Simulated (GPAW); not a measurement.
GeW:

```
Ge W
1.0
     0.00000    2.57761    2.57761
     2.57761    0.00000    2.57761
     2.57761    2.57761    0.00000
Ge W
1 1
Direct
  0.50000 0.50000 0.50000
  0.00000 0.00000 0.00000
```

The cell was built by a generator and needn't be a form met in nature.

| Property | Result |
| --- | --- |
| Program | GPAW 26.7.0 |
| Task | relaxation of cell and atoms |
| Functional | SCAN |
| Potentials or basis | GPAW PAW data sets (gpaw-data 1.2.1) |
| Cutoff | 600 eV |
| Basis | pw |
| k mesh | 8 × 8 × 8 |
| Occupations | fermi-dirac, width 0.05 eV |
| Spin | no spin polarisation |

At the start: pressure -7.7 GPa; volume 17.13 Å³/atom.

**Question.** Where does the relaxation end?

**Answer.** Over 4 steps the energy falls by 17.6 meV/atom and the volume is 16.41 Å³/atom (-4.2 %); space group Fm-3m (No. 225, to 0.05 Å).

The path:
| step | energy change (eV) | largest force (eV/Å) | pressure (GPa) | volume (Å³) |
| --- | --- | --- | --- | --- |
| 1 | 0.0000 | 0.0000 | -7.66 | 34.25 |
| 2 | -0.0228 | 0.0000 | -4.71 | 33.66 |
| 3 | -0.0351 | 0.0000 | 0.28 | 32.77 |
| 4 | -0.0352 | 0.0000 | -0.01 | 32.81 |

Final structure:
```
Ge W
1.0
     0.00000    2.54103    2.54103
     2.54103    0.00000    2.54103
     2.54103    2.54103    0.00000
Ge W
1 1
Direct
  0.50000 0.50000 0.50000
  0.00000 0.00000 0.00000
```

Caveat: the real-space grid changes only in steps as the cell moves; the PAW data sets were made with another functional, which shifts forces and pressure a little.

Timing: the SCAN cell relaxation behind this (2 atoms in its input) took 3.5 min (wall time) on one thread of Arm Neoverse V2. The host was shared, so the time is rough.
